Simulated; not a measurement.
RaF2:

```
Ra F
1.0
     0.00000    3.18400    3.18400
     3.18400    0.00000    3.18400
     3.18400    3.18400    0.00000
Ra F
1 2
Cartesian
  0.0000 0.0000 0.0000
  4.7760 4.7760 4.7760
  1.5920 1.5920 1.5920
```

- Program: an electronic-structure code
- Task: relaxation of cell and atoms
- Functional: PBE
- Potentials or basis: built-in PAW earlier set
- Cutoff: 540 eV (not typed: the program's choice for these potentials)
- k mesh: 7 × 7 × 7
- Occupations: fermi-dirac, width 0.05 eV
- Spin: no spin polarisation

At the start: volume 21.52 Å³/atom.

Q: Where does the relaxation end?

A: It ends after 4 steps and the volume is 22.29 Å³/atom (+3.6 %); space group Fm-3m (No. 225, to 0.05 Å).

The path:
```tsv
step	energy change (eV)	largest force (eV/Å)	volume (Å³)
1	0.0000	0.0000	64.56
2	-0.0126	0.0000	67.06
3	-0.0128	0.0000	66.88
4	-0.0130	0.0000	66.88
```

Final structure:
```
Ra F
1.0
     0.00000    3.22168    3.22168
     3.22168    0.00000    3.22168
     3.22168    3.22168    0.00000
Ra F
1 2
Direct
  0.00000 0.00000 0.00000
  0.75000 0.75000 0.75000
  0.25000 0.25000 0.25000
```

Caveat: the plane-wave basis is chosen anew once the cell has moved, so the energies of steps on either side of that aren't comparable.

Time and hardware: the PBE cell relaxation behind this (3 atoms in its input) took 8.8 s of wall time on 2 threads of AMD EPYC 7R43 (Zen 3), with a peak memory of 0.48 GiB. The command was `dft run input.yaml --threads 2 --pin off --max-ram 5632MiB --backend cpu --events-out ev --progress --plain --runs-dir out`. The host was shared, and the program was a development build.
